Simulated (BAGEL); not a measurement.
# triplet CH6B2O: levels of theory compared

Aim: a comparison of 3 runs (ROHF/6-31G*, UHF/6-31G*, ROHF/cc-pVDZ) of triplet CH6B2O. 

The calculation is run with BAGEL 1.2.2.

## 1. The molecule

The species is CH6B2O (10 atoms), meant as a triplet with charge 0. SMILES of the parent species: `BCOB`. The coordinates come from a GFN2-xTB relaxation. This is one conformer, not always the lowest. That shape belongs to the parent species and isn't relaxed for this state.

Bond lengths: B1–C2 1.569 Å, C2–O3 1.421 Å, O3–B4 1.319 Å, B1–H5 1.167 Å, B1–H6 1.166 Å, C2–H7 1.101 Å, C2–H8 1.099 Å, B4–H9 1.173 Å, B4–H10 1.185 Å. Some angles: B1–C2–O3 116.6°, C2–O3–B4 124.4°, B1–C2–H7 108.0°, B1–C2–H8 110.8°, O3–C2–H7 109.4°, O3–C2–H8 106.2°, C2–B1–H5 117.8°, C2–B1–H6 120.8°, O3–B4–H9 115.4°, O3–B4–H10 122.9°.

## 2. The energy at ROHF/6-31G(d) (density fitting with qzvpp-jkfit, spherical functions) (run 1)

job.json reads:

```json
{ "bagel" : [

{
  "title" : "molecule",
  "basis" : "6-31gs.json",
  "df_basis" : "qzvpp-jkfit",
  "angstrom" : true,
  "geometry" : [
    { "atom" : "B", "xyz" : [   -0.714780,   -1.414140,    0.043980 ] },
    { "atom" : "C", "xyz" : [   -0.610500,    0.028570,   -0.564410 ] },
    { "atom" : "O", "xyz" : [    0.685350,    0.610680,   -0.600540 ] },
    { "atom" : "B", "xyz" : [    1.292280,    1.143570,    0.442450 ] },
    { "atom" : "H", "xyz" : [   -1.758260,   -1.936750,    0.031720 ] },
    { "atom" : "H", "xyz" : [    0.222690,   -1.940870,    0.495890 ] },
    { "atom" : "H", "xyz" : [   -1.290830,    0.685870,   -0.000880 ] },
    { "atom" : "H", "xyz" : [   -0.982530,    0.044050,   -1.598000 ] },
    { "atom" : "H", "xyz" : [    2.369850,    1.559220,    0.238780 ] },
    { "atom" : "H", "xyz" : [    0.786720,    1.219780,    1.511010 ] }
  ]
},
{ "title" : "rohf", "nopen" : 2 },
{ "title" : "print", "file" : "orbitals.molden", "orbitals" : true }

]}
```

The basis set 6-31G* is read from a file made from the Basis Set Exchange's data (not shown).

The run is started by

```sh
BAGEL_NUM_THREADS=1 BAGEL job.json > job.out
```

Log:

```text
* using 1 threads per process

  ===============================================================
  ===============================================================

  *** Geometry ***

  { "atom" : "B", "xyz" : [     -1.350738,     -2.672337,      0.083110 ] },
  { "atom" : "C", "xyz" : [     -1.153678,      0.053989,     -1.066580 ] },
  { "atom" : "O", "xyz" : [      1.295124,      1.154018,     -1.134856 ] },
[... 6 lines of this table left out ...]
  { "atom" : "H", "xyz" : [      1.486685,      2.305050,      2.855395 ] },

  Number of auxiliary basis functions:      410

  Since a DF basis is specified, we compute 2- and 3-index integrals:
    o Being stored without compression. Storage requirement is 0.015 GB

  Number of basis functions:       68
  Number of electrons      :       30

    * METHOD: MOLECULE                             0.14

  *** Open-shell HF ***

  === Nuclear Repulsion ===
   102.9602261903

      * DIIS with orbital gradients will be used.

  === ROHF iteration (6-31gs.json) ===
      0       -165.19379348          0.03876446           0.06
      1       -165.31374792          0.02534825           0.06
      2       -165.35113082          0.01791340           0.06
[... 21 lines of this table left out ...]
     24       -165.38503911          0.00000001           0.06
    * SCF iteration converged.

    * S^2 (ROHF) is 2.0000

    * Permanent dipole moment:
           (    0.310737,    -1.075322,     0.289609) a.u.

    * METHOD: ROHF                                 1.58

    * METHOD: PRINT                                0.01

  ===============================================================
```

It took 1.9 s on 1 thread of Arm Neoverse V2, shared host; peak memory 0.083 GiB.

## 3. The energy at UHF/6-31G(d) (density fitting with qzvpp-jkfit, spherical functions) (run 2)

input.json reads:

```json
{ "bagel": [

{
  "title": "molecule",
  "basis": "6-31gs.json",
  "df_basis": "qzvpp-jkfit",
  "angstrom": true,
  "geometry": [
    { "atom": "B", "xyz": [      -0.714780,      -1.414140,       0.043980 ] },
    { "atom": "C", "xyz": [      -0.610500,       0.028570,      -0.564410 ] },
    { "atom": "O", "xyz": [       0.685350,       0.610680,      -0.600540 ] },
    { "atom": "B", "xyz": [       1.292280,       1.143570,       0.442450 ] },
    { "atom": "H", "xyz": [      -1.758260,      -1.936750,       0.031720 ] },
    { "atom": "H", "xyz": [       0.222690,      -1.940870,       0.495890 ] },
    { "atom": "H", "xyz": [      -1.290830,       0.685870,      -0.000880 ] },
    { "atom": "H", "xyz": [      -0.982530,       0.044050,      -1.598000 ] },
    { "atom": "H", "xyz": [       2.369850,       1.559220,       0.238780 ] },
    { "atom": "H", "xyz": [       0.786720,       1.219780,       1.511010 ] }
  ]
},

{
  "title": "uhf",
  "nopen": 2
},

{
  "title": "print",
  "file": "orbitals.molden",
  "orbitals": true
}

]}
```

The basis set 6-31G* is read from a file made from the Basis Set Exchange's data (not shown).

The run is started by

```sh
BAGEL_NUM_THREADS=1 BAGEL input.json > input.out
```

Log:

```text
* using 1 threads per process

  ===============================================================
  ===============================================================

  *** Geometry ***

  { "atom" : "B", "xyz" : [     -1.350738,     -2.672337,      0.083110 ] },
  { "atom" : "C", "xyz" : [     -1.153678,      0.053989,     -1.066580 ] },
  { "atom" : "O", "xyz" : [      1.295124,      1.154018,     -1.134856 ] },
[... 6 lines of this table left out ...]
  { "atom" : "H", "xyz" : [      1.486685,      2.305050,      2.855395 ] },

  Number of auxiliary basis functions:      410

  Since a DF basis is specified, we compute 2- and 3-index integrals:
    o Being stored without compression. Storage requirement is 0.015 GB

  Number of basis functions:       68
  Number of electrons      :       30

    * METHOD: MOLECULE                             0.14

  *** Open-shell HF ***

  === Nuclear Repulsion ===
   102.9602261903

      * DIIS with orbital gradients will be used.

  === UHF iteration (6-31gs.json) ===
      0       -165.19379348          0.03876446           0.06
      1       -165.31967045          0.02515887           0.06
      2       -165.35778604          0.01756134           0.06
[... 25 lines of this table left out ...]
     28       -165.39020036          0.00000001           0.06
    * SCF iteration converged.

    * S^2 (UHF) is 2.0132

    * Permanent dipole moment:
           (    0.283870,    -1.127024,     0.297521) a.u.

    * METHOD: UHF                                  1.81

    * METHOD: PRINT                                0.01

  ===============================================================
```

Run time: 2.1 s. Hardware: 1 thread of Arm Neoverse V2, shared host; peak memory 0.084 GiB.

## 4. A single-point energy at ROHF/cc-pVDZ (density fitting with qzvpp-jkfit) (run 3)

calc.json reads:

```json
{ "bagel" : [

{
  "title" : "molecule",
  "basis" : "cc-pvdz.json",
  "df_basis" : "qzvpp-jkfit",
  "angstrom" : true,
  "geometry" : [
    { "atom" : "B", "xyz" : [      -0.714780,      -1.414140,       0.043980 ] },
    { "atom" : "C", "xyz" : [      -0.610500,       0.028570,      -0.564410 ] },
    { "atom" : "O", "xyz" : [       0.685350,       0.610680,      -0.600540 ] },
    { "atom" : "B", "xyz" : [       1.292280,       1.143570,       0.442450 ] },
    { "atom" : "H", "xyz" : [      -1.758260,      -1.936750,       0.031720 ] },
    { "atom" : "H", "xyz" : [       0.222690,      -1.940870,       0.495890 ] },
    { "atom" : "H", "xyz" : [      -1.290830,       0.685870,      -0.000880 ] },
    { "atom" : "H", "xyz" : [      -0.982530,       0.044050,      -1.598000 ] },
    { "atom" : "H", "xyz" : [       2.369850,       1.559220,       0.238780 ] },
    { "atom" : "H", "xyz" : [       0.786720,       1.219780,       1.511010 ] }
  ]
},

{
  "title" : "rohf",
  "nopen" : 2
},

{
  "title" : "print",
  "file" : "orbitals.molden",
  "orbitals" : true
}

]}
```

The basis set cc-pVDZ is read from a file made from the Basis Set Exchange's data (not shown).

The run is started by

```sh
BAGEL_NUM_THREADS=1 BAGEL calc.json > calc.out
```

Log:

```text
* using 1 threads per process

  ===============================================================
  ===============================================================

  *** Geometry ***

  { "atom" : "B", "xyz" : [     -1.350738,     -2.672337,      0.083110 ] },
  { "atom" : "C", "xyz" : [     -1.153678,      0.053989,     -1.066580 ] },
  { "atom" : "O", "xyz" : [      1.295124,      1.154018,     -1.134856 ] },
[... 6 lines of this table left out ...]
  { "atom" : "H", "xyz" : [      1.486685,      2.305050,      2.855395 ] },

  Number of auxiliary basis functions:      410

  Since a DF basis is specified, we compute 2- and 3-index integrals:
    o Being stored without compression. Storage requirement is 0.024 GB

  Number of basis functions:       86
  Number of electrons      :       30

    * METHOD: MOLECULE                             0.16

  *** Open-shell HF ***

  === Nuclear Repulsion ===
   102.9602261903

      * DIIS with orbital gradients will be used.

  === ROHF iteration (cc-pvdz.json) ===
      0       -165.10374347          0.03263174           0.08
      1       -165.22866929          0.02706687           0.08
      2       -165.28313954          0.01832605           0.08
[... 24 lines of this table left out ...]
     27       -165.39895665          0.00000001           0.08
    * SCF iteration converged.

    * S^2 (ROHF) is 2.0000

    * Permanent dipole moment:
           (    0.303413,    -1.101918,     0.304587) a.u.

    * METHOD: ROHF                                 2.40

    * METHOD: PRINT                                0.01

  ===============================================================
```

Run time: 2.7 s. Hardware: 1 thread of Arm Neoverse V2, shared host; peak memory 0.1 GiB.

## 5. The series

| run | level | energy (Eh) | dipole moment (D) | ⟨S²⟩ | wall time |
| --- | --- | --- | --- | --- | --- |
| 1 | ROHF/6-31G* (density fitting with qzvpp-jkfit, spherical functions) | -165.385039 | 2.94 | 2.000 | 1.9 s |
| 2 | UHF/6-31G* (density fitting with qzvpp-jkfit, spherical functions) | -165.390200 | 3.05 | 2.013 | 2.1 s |
| 3 | ROHF/cc-pVDZ (density fitting with qzvpp-jkfit) | -165.398957 | 3.01 | 2.000 | 2.7 s |

## 6. Outcome

| quantity | value |
| --- | --- |
| run 3: total energy | -165.39896 Eh |
| run 3: dipole moment | 3.01 D |
| run 3: ⟨S²⟩ | 2.000 |

In words: The dipole moment (its size) runs from 2.94 D (ROHF/6-31G*) to 3.05 D (UHF/6-31G*). All runs together took 6.8 s, the longest 2.7 s.
